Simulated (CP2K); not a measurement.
# C2H5Sn (SMILES C=[CH][SnH2]): MNDO

What is the vertical doublet–quartet gap of C2H5Sn at MNDO? 

The calculation is run with CP2K 2026.2.

1 further run of the same task is left out (it didn't finish).

### Step 1. The structure to begin with

The species is C2H5Sn (8 atoms), meant as a doublet with charge 0. SMILES: `C=[CH][SnH2]`. The shape is that of a PBE0-D4/def2-TZVP optimisation.

Bond lengths: C1–C2 1.330 Å, C2–Sn3 2.125 Å, C1–H4 1.087 Å, C1–H5 1.088 Å, C2–H6 1.088 Å, Sn3–H7 1.720 Å, Sn3–H8 1.720 Å. Angles: C1–C2–Sn3 122.8°, C1–C2–H6 119.1°, Sn3–C2–H6 118.1°, C2–C1–H4 122.4°, C2–C1–H5 121.8°, C2–Sn3–H7 107.9°, C2–Sn3–H8 110.6°, H4–C1–H5 115.8°, H7–Sn3–H8 110.3°.

### Step 2. Energy and forces at MNDO

File run.inp:

```
&GLOBAL
 PROJECT run
 RUN_TYPE ENERGY_FORCE
 PRINT_LEVEL MEDIUM
&END GLOBAL

&FORCE_EVAL
 METHOD QUICKSTEP
 &DFT
  MULTIPLICITY 2
  UNRESTRICTED_KOHN_SHAM T
  &QS
   METHOD MNDO
   EPS_DEFAULT 1.0E-10
   &SE
    &COULOMB
     CUTOFF [angstrom] 50
     RC_RANGE [angstrom] 0
    &END COULOMB
    &EXCHANGE
     CUTOFF [angstrom] 50
     RC_RANGE [angstrom] 0
    &END EXCHANGE
   &END SE
  &END QS
  &POISSON
   PERIODIC NONE
   POISSON_SOLVER ANALYTIC
  &END POISSON
  &SCF
   SCF_GUESS ATOMIC
   EPS_SCF 1.0E-06
   MAX_SCF 150
   ADDED_MOS 2
   &DIAGONALIZATION
    ALGORITHM STANDARD
   &END DIAGONALIZATION
   &MIXING
    METHOD DIRECT_P_MIXING
    ALPHA 0.4
   &END MIXING
  &END SCF
  &PRINT
   &MOMENTS
    PERIODIC F
    REFERENCE COM
    MAX_MOMENT 1
   &END MOMENTS
   &MO ON
    ENERGIES T
    OCCUPATION_NUMBERS T
    NDIGITS 6
    &EACH
     QS_SCF 0
    &END EACH
    ADD_LAST NUMERIC
   &END MO
   &HIRSHFELD OFF
   &END HIRSHFELD
  &END PRINT
 &END DFT
 &SUBSYS
  &CELL
   ABC 18.5 20.2 19.3
   PERIODIC NONE
  &END CELL
  &COORD
   C     -0.617000     1.072000    -0.685400
   C     -0.218300     0.507100     0.450900
   Sn     1.173900    -1.097300     0.511500
   H     -0.274100     0.728200    -1.657400
   H     -1.317200     1.904500    -0.696900
   H     -0.584000     0.903300     1.395500
   H      1.230900    -1.808900    -1.053700
   H      0.697900    -2.266000     1.679800
  &END COORD
  &TOPOLOGY
   &CENTER_COORDINATES
   &END CENTER_COORDINATES
  &END TOPOLOGY
 &END SUBSYS
 # extra output
 &PRINT
  &FORCES ON
  &END FORCES
 &END PRINT
&END FORCE_EVAL
```

The run is started by

```console
$ OMP_NUM_THREADS=1 cp2k.psmp -i run.inp -o run.out
```

The program printed:

```text
CP2K| version string:                                       CP2K version 2026.2
[...]
 GLOBAL| Method name                                                        CP2K
[...]
 GLOBAL| Run type                                                   ENERGY_FORCE
[...]
                             - Atoms:                                          8
[...]
                             - Spherical basis functions:                     17
[...]
 Number of electrons:                                                          9
[...]
     1 P_Mix/Diag. 0.40E+00    0.0     0.46358100       -10.6653671253 -1.07E+01
[...]
    29 DIIS/Diag.  0.66E-06    0.0     0.00000089       -15.4082829884 -8.19E-12
  *** SCF run converged in    29 steps ***
  Core-core repulsion energy [eV]:                            708.96051416967850
  Core Hamiltonian energy [eV]:                              -618.31019337360158
  Two-electron integral energy [eV]:                        -1019.86204752846879
  Electronic energy [eV]:                                   -1128.24121713783597
  Total energy [eV]:                                         -419.28070296815741
  Atomic reference energy [eV]:                               422.10534635106342
  Heat of formation [kcal/mol]:                                65.13782900041853
[...]
 SE_DIPOLE| Moment [Debye]          0.25393468      -0.41475471       0.09216557
 SE_DIPOLE| Derivative [a.u.]       0.00000000       0.00000000       0.00000000
 ENERGY| Total FORCE_EVAL ( QS ) energy [hartree]            -15.408282988420456
 FORCES| Atomic forces [hartree/bohr]
 FORCES|   Atom     x               y               z               |f|
 FORCES|      1 -4.51138136E-05 -1.64883481E-04 -3.87004671E-03   3.87382026E-03
 FORCES|      2  2.70504028E-02 -3.05145850E-02  6.50034360E-03   4.12930824E-02
 FORCES|      3 -3.32808976E-02 -5.36105897E-03 -6.71238429E-03   3.43717210E-02
 FORCES|      4 -1.66014266E-03  3.28024226E-03 -4.66433621E-03   5.93903151E-03
 FORCES|      5 -2.04526762E-03  1.67783297E-03 -4.03164978E-03   4.82207871E-03
 FORCES|      6  3.22755934E-03 -4.64916834E-03  4.44257465E-03   7.19502433E-03
 FORCES|      7 -1.30555541E-03  1.32953523E-02  2.98272943E-02   3.26823860E-02
 FORCES|      8  8.05901503E-03  2.24362683E-02 -2.14917956E-02   3.20972138E-02
 FORCES| Sum     1.14491749E-16 -4.71844785E-16 -1.38777878E-16
 FORCES| Total atomic force                                       5.04980358E-16
[...]
```

Wall time 0.26 s (1 thread of Arm Neoverse V2, shared host).

### Step 3. The quartet at the same level

File qs.inp:

```
&GLOBAL
   PROJECT_NAME qs
   RUN_TYPE ENERGY_FORCE
   PRINT_LEVEL MEDIUM
&END GLOBAL

&FORCE_EVAL
   METHOD QS
   &DFT
      CHARGE 0
      MULTIPLICITY 4
      UNRESTRICTED_KOHN_SHAM T
      &QS
         METHOD MNDO
         EPS_DEFAULT 1.0E-10
         &SE
            &COULOMB
               CUTOFF [angstrom] 50
               RC_RANGE [angstrom] 0
            &END COULOMB
            &EXCHANGE
               CUTOFF [angstrom] 50
               RC_RANGE [angstrom] 0
            &END EXCHANGE
         &END SE
      &END QS
      &POISSON
         PERIODIC NONE
         POISSON_SOLVER ANALYTIC
      &END POISSON
      &SCF
         SCF_GUESS ATOMIC
         EPS_SCF 1.0E-06
         MAX_SCF 150
         &DIAGONALIZATION
            ALGORITHM STANDARD
         &END DIAGONALIZATION
         &MIXING
            METHOD DIRECT_P_MIXING
            ALPHA 0.4
         &END MIXING
      &END SCF
      &PRINT
         &MOMENTS
            PERIODIC F
            REFERENCE COM
            MAX_MOMENT 1
         &END MOMENTS
         &MO ON
            ENERGIES T
            OCCUPATION_NUMBERS T
            NDIGITS 6
            &EACH
               QS_SCF 0
            &END EACH
            ADD_LAST NUMERIC
         &END MO
         &HIRSHFELD OFF
         &END HIRSHFELD
      &END PRINT
   &END DFT
   &SUBSYS
      &CELL
         ABC [angstrom] 18.5 20.2 19.3
         PERIODIC NONE
      &END CELL
      &COORD
         C     -0.617000     1.072000    -0.685400
         C     -0.218300     0.507100     0.450900
         Sn     1.173900    -1.097300     0.511500
         H     -0.274100     0.728200    -1.657400
         H     -1.317200     1.904500    -0.696900
         H     -0.584000     0.903300     1.395500
         H      1.230900    -1.808900    -1.053700
         H      0.697900    -2.266000     1.679800
      &END COORD
      &TOPOLOGY
         &CENTER_COORDINATES
         &END CENTER_COORDINATES
      &END TOPOLOGY
   &END SUBSYS
   &PRINT
      &FORCES ON
      &END FORCES
   &END PRINT
&END FORCE_EVAL
```

The run is started by

```console
$ OMP_NUM_THREADS=1 cp2k.psmp qs.inp > qs.out
```

The program printed:

```text
CP2K| version string:                                       CP2K version 2026.2
[...]
 GLOBAL| Method name                                                        CP2K
[...]
 GLOBAL| Run type                                                   ENERGY_FORCE
[...]
                             - Atoms:                                          8
[...]
                             - Spherical basis functions:                     17
[...]
 Number of electrons:                                                         10
[...]
     1 P_Mix/Diag. 0.40E+00    0.0     0.49299073       -10.6653671253 -1.07E+01
[...]
    22 DIIS/Diag.  0.18E-06    0.0     0.00000040       -15.3279322314 -2.50E-12
  *** SCF run converged in    22 steps ***
  Core-core repulsion energy [eV]:                            708.96051416967850
  Core Hamiltonian energy [eV]:                              -614.20436760551399
  Two-electron integral energy [eV]:                        -1023.70078847930381
  Electronic energy [eV]:                                   -1126.05476184516579
  Total energy [eV]:                                         -417.09424767548734
  Atomic reference energy [eV]:                               422.10534635106342
  Heat of formation [kcal/mol]:                               115.55868985418036
[...]
 SE_DIPOLE| Moment [Debye]          0.04962764      -0.27842120      -0.07927259
 SE_DIPOLE| Derivative [a.u.]       0.00000000       0.00000000       0.00000000
 ENERGY| Total FORCE_EVAL ( QS ) energy [hartree]            -15.327932231385102
 FORCES| Atomic forces [hartree/bohr]
 FORCES|   Atom     x               y               z               |f|
 FORCES|      1 -5.39334853E-02  7.05005513E-02 -1.50289778E-01   1.74545599E-01
 FORCES|      2  7.49685693E-02 -9.11104172E-02  1.51331420E-01   1.91892140E-01
 FORCES|      3 -2.83828578E-02 -1.21964011E-02 -6.29555910E-03   3.15273354E-02
 FORCES|      4 -1.91709362E-03  2.38861680E-03 -4.40995642E-03   5.36921352E-03
 FORCES|      5 -4.99440461E-04  2.58790166E-03 -3.16906819E-03   4.12185262E-03
 FORCES|      6  1.67062584E-03 -6.18611581E-03  4.73838997E-03   7.96940143E-03
 FORCES|      7 -4.24959421E-04  1.24008339E-02  3.05777299E-02   3.29993763E-02
 FORCES|      8  8.51864150E-03  2.16150304E-02 -2.24831781E-02   3.23306370E-02
 FORCES| Sum     1.90819582E-17  1.87350135E-16  3.46944695E-16
 FORCES| Total atomic force                                       3.94759187E-16
[...]
```

Run time: 0.24 s. Hardware: 1 thread of Arm Neoverse V2, shared host.

### Step 4. Results

Level: MNDO.

| quantity | value |
| --- | --- |
| doublet: total energy | -15.40828 Eh |
| doublet: dipole moment | 0.49 D |
| doublet: HOMO energy (highest over α and β) | -9.26 eV |
| doublet: LUMO energy (lowest over α and β) | -2.23 eV |
| doublet: heat of formation at this unrelaxed shape | 65.1 kcal/mol |
| doublet: largest force on an atom | 2.123 eV/Å |
| quartet: total energy | -15.32793 Eh |
| quartet: dipole moment | 0.29 D |
| quartet: HOMO energy (highest over α and β) | -8.06 eV |
| quartet: heat of formation at this unrelaxed shape | 115.6 kcal/mol |
| quartet: largest force on an atom | 9.867 eV/Å |
| vertical energy of the quartet above the doublet | 2.186 eV |

What this shows: At this shape the quartet lies 2.19 eV (211 kJ/mol) above the doublet. The largest force (doublet) is 2.12 eV/Å: the shape isn't a stationary point for this species at this level.
